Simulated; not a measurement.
**C2H3BeN: harmonic frequencies at the relaxed geometry, by script**

Wanted for C2H3BeN: harmonic frequencies at the relaxed geometry. SMILES: [C-]#[N+][Be]C.

All numbers are computed with an electronic-structure code through its Python package. Level of theory: B3LYP/def2-SVP.

## Step 1: Starting point

Bond lengths: C1–N2 1.157 Å, N2–Be3 1.352 Å, Be3–C4 1.535 Å, C4–H5 1.109 Å, C4–H6 1.109 Å, C4–H7 1.109 Å. Angles: C1–N2–Be3 160.5°, N2–Be3–C4 142.0°, Be3–C4–H5 117.9°, Be3–C4–H6 96.6°, Be3–C4–H7 113.0°, H5–C4–H6 109.5°, H5–C4–H7 109.5°, H6–C4–H7 109.5°.

The script holds or builds the structure itself.

## Step 2: The script

freq.py reads:

```python
'''Harmonic frequencies of C2H3BeN at its relaxed geometry.'''

import itertools

import dft as az
from ase.data import atomic_numbers, covalent_radii
import numpy as np


def main() -> None:
    c2h3ben = (
        az.Crystal.molecule()
        .atom('C', (2.742, 0.1431, -0.1399))
        .atom('N', (1.7302, -0.0836, 0.3736))
        .atom('Be', (0.3973, -0.1764, 0.5781))
        .atom('C', (-0.9504, 0.0111, -0.1315))
        .atom('H', (-1.1154, -0.5322, -1.0846))
        .atom('H', (-1.5773, -0.4397, 0.6651))
        .atom('H', (-1.2265, 1.0777, -0.2608))
    )

    calculation = c2h3ben.calculation()
    calculation = calculation.basis(gaussian='def2-SVP')
    calculation = calculation.functional('b3lyp')
    symbols = [site.symbol for site in c2h3ben.cartesian_sites]
    start = np.array([site.position_ang for site in c2h3ben.cartesian_sites], dtype=float)
    data = calculation.relax(force_tolerance=0.003).run().report
    end = np.array(data['positions_ang'])

    # pairs closer than 1.2 times the sum of covalent radii, before or after
    radius = [covalent_radii[atomic_numbers[s]] for s in symbols]
    span = lambda where, i, j: np.linalg.norm(where[i] - where[j])
    bonded = [(i, j) for i, j in itertools.combinations(range(len(symbols)), 2) if min(span(start, i, j), span(end, i, j)) < 1.2 * (radius[i] + radius[j])]
    print('pair        before    after (A)')
    for i, j in bonded:
        print(f'{symbols[i]}{i}-{symbols[j]}{j}'.ljust(10), f'{span(start, i, j):8.4f} {span(end, i, j):8.4f}')

    # same settings at the minimum
    minimum = az.Crystal.molecule()
    for symbol, place in zip(symbols, end):
        minimum = minimum.atom(symbol, place.tolist())
    vibrating = minimum.calculation()
    vibrating = vibrating.basis(gaussian='def2-SVP')
    vibrating = vibrating.functional('b3lyp').phonons(temperatures=(298.15, 498.15, 100))
    vib = vibrating.run().report['vibrations']
    sums = vib['harmonic_sums']
    modes = [m['omega_inv_cm'] for m in sums['modes_at_gamma'] if m['rigid_motion'] == 'no']
    for number, w in enumerate(modes, start=1):
        print(f'mode {number:2d} {w:9.1f} 1/cm {w / 8065.544 * 1000:8.2f} meV')
    print('imaginary modes:', sum(w < 0 for w in modes), ' zero-point energy:', round(sums['zero_point_energy_ev'], 4), 'eV')
    print('T (K)   F_vib (eV)   S_vib (meV/K)   C_vib (meV/K)')
    for row in zip(sums['temperatures_k'], sums['vibrational_free_energy_ev'], vib['entropy_ev_per_k'], vib['heat_capacity_ev_per_k']):
        print(f'{row[0]:6.1f} {row[1]:11.4f} {1000 * row[2]:13.4f} {1000 * row[3]:15.4f}')


if __name__ == '__main__':
    main()
```

## Step 3: The input behind the calls

The package turns the script's settings into the engine's input (first run):

```yaml
crystal:
  periodic: [false, false, false]
  atoms:
    - { symbol: C, position_ang: [2.742, 0.1431, -0.1399] }
    - { symbol: "N", position_ang: [1.7302, -0.0836, 0.3736] }
    - { symbol: Be, position_ang: [0.3973, -0.1764, 0.5781] }
    - { symbol: C, position_ang: [-0.9504, 0.0111, -0.1315] }
    - { symbol: H, position_ang: [-1.1154, -0.5322, -1.0846] }
    - { symbol: H, position_ang: [-1.5773, -0.4397, 0.6651] }
    - { symbol: H, position_ang: [-1.2265, 1.0777, -0.2608] }
basis:
  gaussian:
    orbitals: def2-SVP
hamiltonian:
  xc: b3lyp
relax:
  f_tol: 0.003
```

## Step 4: Launch

Launch:

```
> python freq.py
```

The log of the run:

```text
pair        before    after (A)
C0-N1        1.1571   1.1837
N1-Be2       1.3517   1.5338
Be2-C3       1.5346   1.6616
C3-H4        1.1094   1.1054
C3-H5        1.1094   1.1054
C3-H6        1.1093   1.1054
mode  1     144.7 1/cm    17.94 meV
mode  2     144.7 1/cm    17.94 meV
mode  3     327.1 1/cm    40.56 meV
mode  4     327.1 1/cm    40.56 meV
mode  5     540.4 1/cm    67.00 meV
mode  6     690.6 1/cm    85.62 meV
mode  7     690.6 1/cm    85.62 meV
mode  8    1186.8 1/cm   147.14 meV
mode  9    1284.2 1/cm   159.22 meV
mode 10    1418.3 1/cm   175.85 meV
mode 11    1418.3 1/cm   175.85 meV
mode 12    2187.4 1/cm   271.20 meV
mode 13    3007.4 1/cm   372.87 meV
mode 14    3086.3 1/cm   382.65 meV
mode 15    3086.3 1/cm   382.65 meV
imaginary modes: 0  zero-point energy: 1.2113 eV
T (K)   F_vib (eV)   S_vib (meV/K)   C_vib (meV/K)
 298.1      1.1601        0.4049          0.4549
 398.1      1.1122        0.5514          0.5609
 498.1      1.0502        0.6870          0.6501
```

It took 38 s on 1 thread of Intel Xeon 6975P-C (Granite Rapids), shared host; peak memory 0.22 GiB.

## Step 5: What changed from run to run

The engine's inputs for the other runs:

Run 2, against run 1:

```diff
@@ -4,7 +4,7 @@
-    - { symbol: C, position_ang: [2.742, 0.1431, -0.1399] }
-    - { symbol: "N", position_ang: [1.7302, -0.0836, 0.3736] }
-    - { symbol: Be, position_ang: [0.3973, -0.1764, 0.5781] }
-    - { symbol: C, position_ang: [-0.9504, 0.0111, -0.1315] }
-    - { symbol: H, position_ang: [-1.1154, -0.5322, -1.0846] }
-    - { symbol: H, position_ang: [-1.5773, -0.4397, 0.6651] }
-    - { symbol: H, position_ang: [-1.2265, 1.0777, -0.2608] }
+    - { symbol: C, position_ang: [3.2214539426533175, -0.009870288990845178, 0.3304263699790443] }
+    - { symbol: "N", position_ang: [2.043922574085778, -0.006319791151019003, 0.20977257461572263] }
+    - { symbol: Be, position_ang: [0.5181287718438556, -0.0016384999400244407, 0.053263958273972574] }
+    - { symbol: C, position_ang: [-1.1348161164405284, 0.0034870108669812537, -0.11641659639565101] }
+    - { symbol: H, position_ang: [-1.4632702192007396, -0.5480930546967979, -1.0163483893659098] }
+    - { symbol: H, position_ang: [-1.6439774605035997, -0.46500264254348966, 0.7457114584330506] }
+    - { symbol: H, position_ang: [-1.5415414924380826, 1.0274372664551947, -0.20640937554022926] }
@@ -16,2 +16,5 @@
-relax:
-  f_tol: 0.003
+phonons:
+  temperatures:
+    t_min: 298.15
+    t_max: 498.15
+    t_step: 100.0
```

## Step 6: Run by run

The 2 runs, in the order started:

```csv
run,kind of run,energy from run 1 (eV),SCF cycles in all,CPU time (s)
1,relaxation,0.0000,68,9.1
2,phonons,0.0000,261,29
```

## Step 7: The relaxation of run 1, step by step

The steps of the relaxation:

| step | E - E(step 1) (eV) | largest force component (eV/Å) |
| --- | --- | --- |
| 1 | 0.0000 | 4.5949 |
| 2 | -0.9825 | 2.6697 |
| 3 | -1.3653 | 0.8091 |
| 4 | -1.4201 | 1.4000 |
| 5 | -1.4394 | 3.0918 |
| 6 | -1.4811 | 0.0879 |
| 7 | -1.4812 | 0.0059 |
| 8 | -1.4812 | 0.0003 |

Step 1 is the start.

Before: Bond lengths: C1–N2 1.157 Å, N2–Be3 1.352 Å, Be3–C4 1.535 Å, C4–H5 1.109 Å, C4–H6 1.109 Å, C4–H7 1.109 Å. Angles: C1–N2–Be3 160.5°, N2–Be3–C4 142.0°, Be3–C4–H5 117.9°, Be3–C4–H6 96.6°, Be3–C4–H7 113.0°, H5–C4–H6 109.5°, H5–C4–H7 109.5°, H6–C4–H7 109.5°.

After: Bond lengths: C1–N2 1.184 Å, N2–Be3 1.534 Å, Be3–C4 1.662 Å, C4–H5 1.105 Å, C4–H6 1.105 Å, C4–H7 1.105 Å. Angles: C1–N2–Be3 180.0°, N2–Be3–C4 180.0°, Be3–C4–H5 112.2°, Be3–C4–H6 112.2°, Be3–C4–H7 112.2°, H5–C4–H6 106.7°, H5–C4–H7 106.7°, H6–C4–H7 106.7°.

## Step 8: Harmonic frequencies

Frequencies (cm⁻¹; negative: imaginary): 145, 145, 327, 327, 540, 691, 691, 1187, 1284, 1418, 1418, 2187, 3007, 3086, 3086.

## Step 9: What came out

| quantity | value |
| --- | --- |
| runs compared | 2 |
| moves of the relaxation of run 1 | 7 |
| energy gained in run 1 | 1.481 eV |
| last largest force component of run 1 | 0.0003 eV/Å |
| highest frequency | 3086 cm⁻¹ |
| imaginary modes | 0 |
| zero-point energy | 1.211 eV |

What this shows: Run 1: After 7 moves the largest shift is 0.689 Å, of atom 1 (C). All frequencies are real, so the geometry is a minimum. The values are harmonic; measured fundamentals also hold anharmonic shifts, mostly downward for stretches. Notes:
- The frequencies are harmonic and unscaled, in a modest basis.
- b3lyp holds the VWN-RPA fit, as in Gaussian; the form of ORCA and Turbomole is b3lyp5.
